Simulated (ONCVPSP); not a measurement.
# Cobalt: generating and testing an ONCV potential

Aim: build the potential from the settings below, then test how well it stands in for the atom: other configurations, scattering, ghost states and the plane-wave cutoff that it needs.

Method: ONCVPSP 4.0.1.1 (patched build), PBE, scalar-relativistic.

## (1) Starting point

The settings as typed:

- element: cobalt (Co, Z = 27)
- type: optimised norm-conserving Vanderbilt (ONCV)
- frozen core: [Ne]
- valence charge: 17
- reference configuration: 3s2 3p6 3d7 4s2
- partial waves: 3s+4s: rc 1.40 bohr, ncon 5, nbas 8, qcut 8.6 1/bohr, 2 projectors; 3p: rc 1.05 bohr, ncon 3, nbas 7, qcut 16.2 1/bohr, 2 projectors, debl 3.6 Ha; 3d: rc 1.60 bohr, ncon 4, nbas 8, qcut 12.4 1/bohr, 2 projectors, debl 2.4 Ha
- local potential: polynomial inside 1.00 bohr (lpopt 5, dvloc0 0 Ha)
- core correction: not asked for

## (2) Generating the potential

Input file Co.dat:

```
# ATOM AND REFERENCE CONFIGURATION
# atsym  z   nc   nv     iexc    psfile
  Co 27.00    3    4        4      upf
#
#   n    l    f
    1    0    2.00
    2    0    2.00
    2    1    6.00
    3    0    2.00
    3    1    6.00
    3    2    7.00
    4    0    2.00
#
# PSEUDOPOTENTIAL AND OPTIMIZATION
# lmax
    2
#
#   l,   rc,      ep,       ncon, nbas, qcut
    0    1.40    0.00    5    8    8.60
    1    1.05    0.00    3    7   16.20
    2    1.60    0.00    4    8   12.40
#
# LOCAL POTENTIAL
# lloc, lpopt,  rc(5),   dvloc0
    4    5    1.00    0.00
#
# VANDERBILT-KLEINMAN-BYLANDER PROJECTORs
# l, nproj, debl
    0    2    2.00
    1    2    3.60
    2    2    2.40
#
# MODEL CORE CHARGE
# icmod, fcfact, rcfact
    0    0.00    0.00
#
# LOG DERIVATIVE ANALYSIS
# epsh1, epsh2, depsh
   -5.00    5.00    0.04
#
# OUTPUT GRID
# rlmax, drl
    6.00    0.01
#
# TEST CONFIGURATIONS
# ncnf
    4
# nvcnf
#   n    l    f
    4
    3    0    2.00
    3    1    6.00
    3    2    7.00
    4    0    1.00
#
    4
    3    0    2.00
    3    1    6.00
    3    2    7.00
    4    0    0.00
#
    4
    3    0    2.00
    3    1    6.00
    3    2    6.00
    4    0    0.00
#
    4
    3    0    2.00
    3    1    6.00
    3    2    7.50
    4    0    1.50
#
```

Launch:

```sh
$ oncvpsp.x < Co.dat > Co.out
```

The output, Co.out (without the consistency checks and plot data):

```text
ONCVPSP  (Optimized Norm-Conservinng Vanderbilt PSeudopotential)
scalar-relativistic version 4.0.1.1, modified

#   n    l    f        energy (Ha)
    1    0    2.00    -2.7904129E+02
    2    0    2.00    -3.3037771E+01
    2    1    6.00    -2.8294827E+01
    3    0    2.00    -3.7633027E+00
    3    1    6.00    -2.4121014E+00
    3    2    7.00    -3.0149814E-01
    4    0    2.00    -2.0102196E-01

Reference configufation results
  iterations    28
  all-electron total energy (Ha)   -1.39314596D+03

Begin loop to  construct optimized pseudo wave functions
and semi-local pseudopoentials for all angular momenta

Calculating optimized projector #   1

 for l=   0

    Fraction of norm inside rc  0.967258
    Optimizing pswf for qcut=   8.61 a_B^-1,  ecut=  37.04 Ha
    Residual kinetic energy error=  6.62D-05 Ha

    Energy error per electron        Cutoff
         Ha          eV             Ha
         0.01000     0.27211       19.62
         0.00100     0.02721       29.08
         0.00010     0.00272       35.56
         0.00001     0.00027       80.87

Calculating optimized projector #   2

 for l=   0

    Fraction of norm inside rc  0.052276
    Optimizing pswf for qcut=   8.61 a_B^-1,  ecut=  37.04 Ha
    Residual kinetic energy error=  3.02D-05 Ha

    Energy error per electron        Cutoff
         Ha          eV             Ha
         0.01000     0.27211        7.83
         0.00100     0.02721       24.58
         0.00010     0.00272       32.99
         0.00001     0.00027       54.56

   Wellstate for l =  1  n =  5
     eigenvalue =   1.1879
     asymptotic potential =   1.6879
     half-point radius =  3.8878

Calculating optimized projector #   1

 for l=   1

    Fraction of norm inside rc  0.789095
    Optimizing pswf for qcut=  16.21 a_B^-1,  ecut= 131.38 Ha
    Residual kinetic energy error=  8.50D-09 Ha

    Energy error per electron        Cutoff
         Ha          eV             Ha
         0.01000     0.27211       28.52
         0.00100     0.02721       67.79
         0.00010     0.00272       87.21
         0.00001     0.00027      101.35

Calculating optimized projector #   2

 for l=   1

    Fraction of norm inside rc  0.033144
    Optimizing pswf for qcut=  16.21 a_B^-1,  ecut= 131.38 Ha
    Residual kinetic energy error=  1.27D-09 Ha

    Energy error per electron        Cutoff
         Ha          eV             Ha
         0.01000     0.27211       21.48
         0.00100     0.02721       30.89
         0.00010     0.00272       70.79
         0.00001     0.00027       89.75

   Wellstate for l =  2  n =  5
     eigenvalue =   2.0985
     asymptotic potential =   2.5985
     half-point radius =  3.4833

Calculating optimized projector #   1

 for l=   2

    Fraction of norm inside rc  0.839304
    Optimizing pswf for qcut=  12.40 a_B^-1,  ecut=  76.85 Ha
    Residual kinetic energy error=  1.18D-07 Ha

    Energy error per electron        Cutoff
         Ha          eV             Ha
         0.01000     0.27211       40.60
         0.00100     0.02721       48.82
         0.00010     0.00272       55.74
         0.00001     0.00027       61.74

Calculating optimized projector #   2

 for l=   2

    Fraction of norm inside rc  0.127006
    Optimizing pswf for qcut=  12.40 a_B^-1,  ecut=  76.85 Ha
    Residual kinetic energy error=  1.44D-08 Ha

    Energy error per electron        Cutoff
         Ha          eV             Ha
         0.01000     0.27211       40.36
         0.00100     0.02721       50.09
         0.00010     0.00272       57.91
         0.00001     0.00027       64.36

Construct Vanderbilt / Kleinmman-Bylander projectors

B matrix Hermiticity error, ll=   0
   1   2    3.5144E-04

  Orthonormal projector coefficients  1.1166E+01  1.9388E+00

B matrix Hermiticity error, ll=   1
   1   2   -3.8437E-04

  Orthonormal projector coefficients  4.8495E+00 -3.5551E-01

B matrix Hermiticity error, ll=   2
   1   2   -2.0899E-04

  Orthonormal projector coefficients -6.7121E+00 -2.2163E+00

Pseudoatom total energy -142.989122

Diagnostic tests using Vanderbilt-Kleinman-Bylander pseudopotentials
  1 or more projectors used as specified by nproj input data

   l    rcore       rmatch      e in        delta e   norm test  slope test

   0   1.4015675   1.4441222  -3.7633027   0.0000066   1.0001987   1.0001780
   0   1.4015675   1.4441222  -0.2010220   0.0000039   1.0000343   1.0000261

   1   1.0517462   1.0836795  -2.4121014  -0.0000327   1.0001792   1.0002067
   1   1.0517462   1.0836795   1.1878986   0.0000049   1.0004357   1.0004357

   2   1.6083020   1.6571335  -0.3014981  -0.0000020   1.0000970   1.0001059
   2   1.6083020   1.6571335   2.0985019   0.0000427   1.0001407   1.0001407

 Testing for bound ghosts
   n   l    E NL Schr. Eq   E Basis Diag.   E Cutoff

   1   0       -3.763296       -3.763295    134.67
   2   0       -0.201018       -0.100298    134.67

   2   1       -2.412134       -2.411742    201.35

   3   2       -0.301500       -0.300343    133.35

 Testing for highly-localized positive-energy ghosts
       l    <radius>/rc     E Basis Diag.   E Cutoff

Test configuration 0

   n   l     f        eae           eps        diff
   1   0  2.0000 -279.04129361
   2   0  2.0000  -33.03777093
   2   1  6.0000  -28.29482653
   3   0  2.0000   -3.76330270   -3.76329607    6.62D-06
   3   1  6.0000   -2.41210144   -2.41213412   -3.27D-05
   3   2  7.0000   -0.30149814   -0.30150014   -2.00D-06
   4   0  2.0000   -0.20102196   -0.20101809    3.88D-06

    Total energies and differences
      AE_ref= -1.39314596D+03  AE_tst= -1.39314596D+03  dif=  0.00D+00
      PS_ref= -1.42989122D+02  PS_tst= -1.42989122D+02  dif=  2.30D-12
      PSP excitation error= -2.30D-12

Test configuration 1

   n   l     f        eae           eps        diff
   1   0  2.0000 -279.36759378
   2   0  2.0000  -33.35691557
   2   1  6.0000  -28.61456758
   3   0  2.0000   -4.08745788   -4.08756268   -1.05D-04
   3   1  6.0000   -2.73676600   -2.73689002   -1.24D-04
   3   2  7.0000   -0.62324404   -0.62371150   -4.67D-04
   4   0  1.0000   -0.46903058   -0.46890206    1.29D-04

    Total energies and differences
      AE_ref= -1.39314596D+03  AE_tst= -1.39281409D+03  dif=  3.32D-01
      PS_ref= -1.42989122D+02  PS_tst= -1.42657277D+02  dif=  3.32D-01
      PSP excitation error=  2.34D-05

Test configuration 2

   n   l     f        eae           eps        diff
   1   0  2.0000 -279.74961545
   2   0  2.0000  -33.72818336
   2   1  6.0000  -28.98672406
   3   0  2.0000   -4.46431717   -4.46479175   -4.75D-04
   3   1  6.0000   -3.11384592   -3.11429331   -4.47D-04
   3   2  7.0000   -0.99457889   -0.99580310   -1.22D-03

    Total energies and differences
      AE_ref= -1.39314596D+03  AE_tst= -1.39219723D+03  dif=  9.49D-01
      PS_ref= -1.42989122D+02  PS_tst= -1.42040592D+02  dif=  9.49D-01
      PSP excitation error=  1.94D-04

Test configuration 3

   n   l     f        eae           eps        diff
   1   0  2.0000 -280.48161099
   2   0  2.0000  -34.48219464
   2   1  6.0000  -29.73874515
   3   0  2.0000   -5.17238321   -5.17286748   -4.84D-04
   3   1  6.0000   -3.81319088   -3.81311810    7.28D-05
   3   2  6.0000   -1.65982375   -1.65651866    3.31D-03

    Total energies and differences
      AE_ref= -1.39314596D+03  AE_tst= -1.39087905D+03  dif=  2.27D+00
      PS_ref= -1.42989122D+02  PS_tst= -1.40722777D+02  dif=  2.27D+00
      PSP excitation error=  5.65D-04

Test configuration 4

   n   l     f        eae           eps        diff
   1   0  2.0000 -278.94652011
   2   0  2.0000  -32.93115435
   2   1  6.0000  -28.18933915
   3   0  2.0000   -3.66790455   -3.66773787    1.67D-04
   3   1  6.0000   -2.31946675   -2.31923502    2.32D-04
   3   2  7.5000   -0.22212581   -0.22271443   -5.89D-04
   4   0  1.5000   -0.17973602   -0.17949695    2.39D-04

    Total energies and differences
      AE_ref= -1.39314596D+03  AE_tst= -1.39318126D+03  dif= -3.53D-02
      PS_ref= -1.42989122D+02  PS_tst= -1.43024646D+02  dif= -3.55D-02
      PSP excitation error=  2.24D-04
```

Wall time 4.7 s (1 thread of Neoverse-N1, shared host).

Partial waves on a coarse radial grid (AE all-electron, PS pseudo):

| r (bohr) | 3s AE | 3s PS |
| --- | --- | --- |
| 0.080 | -0.0813 | 0.1999 |
| 0.160 | -0.6616 | 0.3964 |
| 0.240 | -0.4765 | 0.5847 |
| 0.320 | 0.0481 | 0.7581 |
| 0.400 | 0.5705 | 0.9085 |
| 0.480 | 0.9548 | 1.0281 |
| 0.560 | 1.1779 | 1.1103 |
| 0.640 | 1.2651 | 1.1510 |
| 0.720 | 1.2551 | 1.1497 |
| 0.800 | 1.1836 | 1.1090 |
| 0.880 | 1.0780 | 1.0353 |
| 0.960 | 0.9579 | 0.9383 |
| 1.040 | 0.8358 | 0.8289 |
| 1.120 | 0.7192 | 0.7175 |
| 1.200 | 0.6124 | 0.6120 |
| 1.280 | 0.5169 | 0.5168 |
| 1.360 | 0.4335 | 0.4334 |
| 1.440 | 0.3615 | 0.3615 |
| 1.520 | 0.3002 | 0.3001 |
| 1.600 | 0.2483 | 0.2482 |
| 1.680 | 0.2047 | 0.2047 |
| 1.760 | 0.1683 | 0.1683 |
| 1.840 | 0.1382 | 0.1381 |
| 1.920 | 0.1132 | 0.1131 |
| 2.000 | 0.0925 | 0.0925 |
| 2.080 | 0.0755 | 0.0755 |

## (3) Transferability, from the output's test configurations

Energies count from the reference configuration 3s2 3p6 3d7 4s2; the error is all-electron less pseudo.

```tsv
valence configuration	charge	ΔE all-electron (eV)	error AE − PS (meV)
3s2 3p6 3d7 4s1	+1	9.031	+0.6
3s2 3p6 3d7 4s0	+2	25.816	+5.3
3s2 3p6 3d6 4s0	+3	61.686	+15
3s2 3p6 3d7.5 4s1.5	0	-0.961	+6.1
```

## (4) Logarithmic derivatives

Taken from the files of the generation run. The phase is arctan(r·R′/R) of the radial function R, unwrapped, with energies in Ha. A pole is an energy at which the radial function vanishes at the test radius. The pseudo phase is shifted by a multiple of π to meet the all-electron one at the reference energy. Levels narrower than the energy grid can be missing from the poles. The last column is the largest difference on the grid between −0.5 and +0.5 Ha.

```tsv
channel	radius (bohr)	reference (Ha)	poles AE	poles PS	window around the reference with phases within 0.05 rad (Ha)	largest difference near zero (rad)
s	1.42	-0.20	-3.40	-3.40	the whole range	0.000
p	1.06	-2.41	-0.20	-0.20	the whole range	0.000
d	1.63	-0.30	0.11	0.11	the whole range	0.000
```

Phases (rad) along the scan:

| E (Ha) | d AE | d PS | p AE | p PS |
| --- | --- | --- | --- | --- |
| -4.96 | 1.331 | 1.332 | 0.576 | 0.576 |
| -4.48 | 1.316 | 1.316 | 0.275 | 0.275 |
| -4.00 | 1.297 | 1.297 | -0.150 | -0.150 |
| -3.52 | 1.273 | 1.273 | -0.595 | -0.595 |
| -3.04 | 1.242 | 1.242 | -0.930 | -0.930 |
| -2.56 | 1.199 | 1.199 | -1.149 | -1.149 |
| -2.08 | 1.135 | 1.135 | -1.293 | -1.293 |
| -1.60 | 1.020 | 1.021 | -1.393 | -1.393 |
| -1.12 | 0.748 | 0.749 | -1.468 | -1.468 |
| -0.64 | -0.276 | -0.276 | -1.526 | -1.526 |
| -0.16 | -1.356 | -1.356 | -1.575 | -1.575 |
| 0.32 | -1.678 | -1.678 | -1.617 | -1.617 |
| 0.80 | -1.873 | -1.873 | -1.655 | -1.655 |
| 1.28 | -2.100 | -2.100 | -1.692 | -1.692 |
| 1.76 | -2.503 | -2.503 | -1.727 | -1.727 |
| 2.24 | -3.262 | -3.262 | -1.764 | -1.764 |
| 2.72 | -3.934 | -3.933 | -1.804 | -1.804 |
| 3.20 | -4.254 | -4.253 | -1.848 | -1.848 |
| 3.68 | -4.415 | -4.414 | -1.898 | -1.898 |
| 4.16 | -4.511 | -4.510 | -1.959 | -1.959 |
| 4.64 | -4.576 | -4.575 | -2.034 | -2.034 |

## (5) Plane-wave cutoff and ghosts

Read off the output, the cutoffs (Ha) at which the residual kinetic energy of the hardest occupied pseudo-wave falls to 1 and 0.1 mHa per electron: 68 Ha and 87 Ha.

The program's own ghost test: no bound ghost flagged; no localised positive-energy state flagged.

Cutoff (Ha) at which the first wave of each channel reaches a given error (Ha per electron):

| error | s | p | d |
| --- | --- | --- | --- |
| 1.0e-02 | 19.6 | 28.5 | 40.6 |
| 3.2e-03 | 25.2 | 54.3 | 44.9 |
| 1.0e-03 | 29.1 | 67.8 | 48.8 |
| 3.2e-04 | 32.2 | 78.1 | 52.4 |
| 1.0e-04 | 35.6 | 87.2 | 55.7 |
| 3.2e-05 | 53.5 | 94.8 | 58.8 |
| 1.0e-05 | 80.9 | 101.4 | 61.7 |

## (6) What came out

| quantity | value |
| --- | --- |
| cutoffs for 1 and 0.1 mHa per electron, occupied waves | 68 Ha and 87 Ha |
| bound ghosts | none found |
| GHOST(+) flags | none at low energy |
| largest test error (AE − PS) | +15 meV, for 3s2 3p6 3d6 4s0 |
| largest phase difference near zero energy, channels read | 0.000 rad |

In words: By total energies transferability is good: the largest error is 15 meV on 61.7 eV, for 3s2 3p6 3d6 4s0. By its cutoff, 68 Ha for the looser tolerance, it is very hard. At the looser tolerance the 3p wave is the slowest; 3d needs 49 Ha. No bound ghost shows below the valence levels. Near zero energy the phases of the channels with partial waves agree within 0.001 rad.
